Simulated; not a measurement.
**One shape, several levels: SnO (tin(ii) oxide)**

We compute a comparison of 6 runs (UHF/STO-3G, CAM-B3LYP/STO-3G, PBE/STO-3G, UB3LYP/STO-3G, revPBE/STO-3G, BCCD(T)/STO-3G) of SnO (tin(ii) oxide). 

The calculation is run with an electronic-structure code.

53 further runs of the same task are left out: 19 that didn't finish, 34 set aside as unsound or not needed.

## 1. Starting point

SnO has 2 atoms, charge 0, and is taken as a singlet. As SMILES, `[O]=[Sn]`. The Sn2–O1 distance was set to 2.272 Å, away from the relaxed value.

Bond lengths: O1–Sn2 2.272 Å.

## 2. A single-point energy at UHF/STO-3G (run 1)

Contents of in.yaml:

```yaml
crystal:
  periodic: [false, false, false]
  atoms:
    - {symbol: O, position_ang: [-0.000000, 0.000000, -0.461540]}
    - {symbol: Sn, position_ang: [0.000000, -0.000000, 1.810660]}
basis:
  gaussian:
    orbitals: STO-3G
total_charge: 0
magnetization:
  spin_polarized: true
  initial_magnetization: 0
hamiltonian:
  xc: hf
accuracy: high
```

Command:

```
$ dft run in.yaml --threads 1 --pin off --max-ram 3480MiB --events-out events.jsonl --progress --plain --runs-dir runs
```

Log:

```text
Warning: RAYON_NUM_THREADS=1 ignored (pool sized by the plan → 1); use --threads N
Functional definition: HF
  name "HF"
  exchange = exact_x
  correlation = 0
557 factors; integrals over basis functions are off by at most 5.0e-9 eV
mean field evaluation 1: about -164258.9727 eV, gradient 2.9e1 eV
mean field evaluation 2: about -164259.0161 eV, gradient 2.9e1 eV
mean field evaluation 4: about -164269.7790 eV, gradient 1.8e1 eV
mean field evaluation 8: about -164272.7943 eV, gradient 3.3e0 eV
mean field evaluation 16: about -164272.9139 eV, gradient 6.9e-5 eV
mean field evaluation 32: about -164272.9139 eV, gradient 2.1e-7 eV
mean field evaluation 64: about -164274.0983 eV, gradient 1.8e0 eV
mean field evaluation 96: about -164258.9727 eV, gradient 2.9e1 eV
mean field evaluation 128: about -164275.7698 eV, gradient 3.5e0 eV
mean field evaluation 160: about -164276.3125 eV, gradient 1.3e0 eV
mean field evaluation 192: about -164275.6977 eV, gradient 3.2e0 eV
mean field evaluation 224: about -164272.5903 eV, gradient 3.0e0 eV
mean field evaluation 256: about -164272.9139 eV, gradient 1.8e-7 eV
mean field evaluation 288: about -164263.9147 eV, gradient 1.4e1 eV
mean field -164276.39950771 eV, -6037.0463313656 hartree, gradient 2.0e-8 eV, S^2 1.242104; 14 other end points of the search recorded, 0 dependent functions left out
reference -164276.39950771 eV, -6037.0463313656 hartree; 29, 29 occupied and 3, 3 virtual orbitals, 557 factors
Total energy: -164276.39950771 eV, -6037.0463313656 hartree
```

Run time: 2.6 s. Hardware: 1 thread of Arm Neoverse V2, shared host; peak memory 0.099 GiB.

## 3. The energy at CAM-B3LYP/STO-3G (run 2)

Contents of run.yaml:

```yaml
crystal:
  periodic: [false, false, false]
  atoms:
    - {symbol: O, position_ang: [-0.000000, 0.000000, -0.461540]}
    - {symbol: Sn, position_ang: [0.000000, -0.000000, 1.810660]}
basis:
  gaussian: {orbitals: STO-3G}
hamiltonian: {xc: {name: CAM-B3LYP}}
accuracy: high
```

Command:

```
$ dft run run.yaml --threads 1 --pin off --max-ram 3480MiB --events-out events.jsonl --progress --plain --runs-dir runs
```

Log:

```text
Warning: RAYON_NUM_THREADS=1 ignored (pool sized by the plan → 1); use --threads N
Functional definition: CAM-B3LYP
  name "CAM-B3LYP"
  parameter alpha = 0.19
  parameter beta = 0.46
  parameter omega = 0.33/bohr
  parameter ac = 0.81
  exchange = (1 - alpha - beta)*b88_x + beta*b88_x_sr(omega) + alpha*exact_x + beta*exact_x_lr(omega)
  correlation = (1 - ac)*vwn5_c + ac*lyp_c
557 factors; integrals over basis functions are off by at most 5.0e-9 eV
127 factors; integrals over basis functions are off by at most 6.3e-10 eV
mean field evaluation 1: about -164327.8103 eV, gradient 4.5e1 eV
mean field evaluation 2: about -164194.3135 eV, gradient 9.7e1 eV
mean field evaluation 4: about -164325.5205 eV, gradient 4.7e1 eV
mean field evaluation 8: about -164342.7311 eV, gradient 2.4e-1 eV
mean field -164342.73145760 eV, -6039.4839855627 hartree, gradient 1.2e-8 eV, S^2 0.000000; 0 other end points of the search recorded, 0 dependent functions left out
reference -164342.73146883 eV, -6039.4839859750 hartree; 29, 29 occupied and 3, 3 virtual orbitals, 557 factors
Total energy: -164342.73146883 eV, -6039.4839859750 hartree
```

Run time: 1.4 s. Hardware: 1 thread of Arm Neoverse V2, shared host; peak memory 0.1 GiB.

Run 3 isn't shown in full; the table further down has it.

## 4. The energy at UB3LYP/STO-3G (run 4)

run.yaml: that of step 3 with these lines changed.

```diff
@@ -7,3 +7,4 @@
   gaussian: {orbitals: STO-3G}
-hamiltonian: {xc: {name: CAM-B3LYP}}
+magnetization: {spin_polarized: true, initial_magnetization: 0}
+hamiltonian: {xc: {name: B3LYP}}
 accuracy: high
```

Command:

```
$ dft run run.yaml --threads 1 --pin off --max-ram 3480MiB --events-out events.jsonl --progress --plain --runs-dir runs
```

Log, shortened:

```text
Warning: RAYON_NUM_THREADS=1 ignored (pool sized by the plan → 1); use --threads N
Functional definition: B3LYP
  name "B3LYP"
[...]
557 factors; integrals over basis functions are off by at most 5.0e-9 eV
[...]
mean field -164339.34984100 eV, -6039.3597134446 hartree, gradient 2.4e-8 eV, S^2 0.780106; 6 other end points of the search recorded, 0 dependent functions left out
reference -164339.34986439 eV, -6039.3597143043 hartree; 29, 29 occupied and 3, 3 virtual orbitals, 557 factors
Total energy: -164339.34986439 eV, -6039.3597143043 hartree
```

Wall time 9.9 s (1 thread of Arm Neoverse V2, shared host); peak memory 0.16 GiB.

Run 5 isn't shown in full; the table further down has it.

## 5. A single-point energy at BCCD(T)/STO-3G (run 6)

Contents of molecule.yaml:

```yaml
crystal:
  periodic: [false, false, false]
  atoms:
    - symbol: O
      position_ang: [-0.000000, 0.000000, -0.461540]
    - symbol: Sn
      position_ang: [0.000000, -0.000000, 1.810660]
basis:
  gaussian:
    orbitals: STO-3G
accuracy: high
scf:
  omitted_lower_state_checks: [cluster_reference, increment]
correlation:
  method: bccd_t
  frozen_orbitals: {O: 1, Sn: 18}
total_charge: 0
```

Command:

```
$ dft run molecule.yaml --threads 1 --pin off --max-ram 3480MiB --events-out events.jsonl --progress --plain --runs-dir runs
```

Log, shortened:

```text
Warning: RAYON_NUM_THREADS=1 ignored (pool sized by the plan → 1); use --threads N
Functional definition: HF
  name "HF"
[...]
557 factors; integrals over basis functions are off by at most 5.0e-9 eV
[...]
mean field -164272.91391912 eV, -6036.9182383473 hartree, gradient 1.4e-8 eV, S^2 0.000000; 8 other end points of the search recorded, 0 dependent functions left out; unrestricted orbitals would lower it
19 core orbitals not correlated: weight in the atoms' cores, before any rotation towards them, 1.000 or more for the frozen orbitals, at most 0.000 for the correlated occupied ones
reference -164272.91391912 eV, -6036.9182383473 hartree; 10, 10 occupied and 3, 3 virtual orbitals, 557 factors
second order -3.40216518 eV of doubles, -0.00000000 eV of singles
cycle   1  -0.68600894 eV  change     2.7e0 eV  update   4.9e-1
[...]
cycle  32  -4.23971080 eV  change   7.6e-10 eV  update  5.4e-10
perturbative correction -2.07549916 eV, -0.0762731871 hartree
Total energy: -164279.22912908 eV, -6037.1503180327 hartree
Checks for a lower state left out: cluster_reference, increment
```

It took 1.1 s on 1 thread of Arm Neoverse V2, shared host.

## 6. The series

```
run             level  frozen core orbitals   energy (Eh)  wall time
  1        UHF/STO-3G                     –  -6037.046331      2.6 s
  2  CAM-B3LYP/STO-3G                     –  -6039.483986      1.4 s
  3        PBE/STO-3G                     –  -6038.702729      1.1 s
  4     UB3LYP/STO-3G                     –  -6039.359714      9.9 s
  5     revPBE/STO-3G                     –  -6039.028783      1.1 s
  6    BCCD(T)/STO-3G                    19  -6037.150318      1.1 s
```

## 7. What came out

| quantity | value |
| --- | --- |
| run 6: total energy | -6037.15032 Eh |
| run 6: correlation energy (19 core orbitals frozen) | -232.1 mEh |
| run 6: (T) correction | -76.27 mEh |

In words: Totals of different functionals can't be ranked against each other. In run 6 the log says that unrestricted orbitals would lower the reference, so the values rest on an unstable closed-shell determinant (other closed-shell runs at this shape may share the fault). In runs 1, 2, 3, 4, 5, 6 the basis is minimal, so the values are rough. In runs 1, 2, 3, 4, 5, 6 relativity is left out where basis or elements ask for it. Spin contamination of the reference: run 1 ⟨S²⟩ = 1.24, run 4 ⟨S²⟩ = 0.78. Where it is this large, the reference is a mixture of spin states, and values that rest on it are in doubt. All runs together took 17 s, the longest 9.9 s.
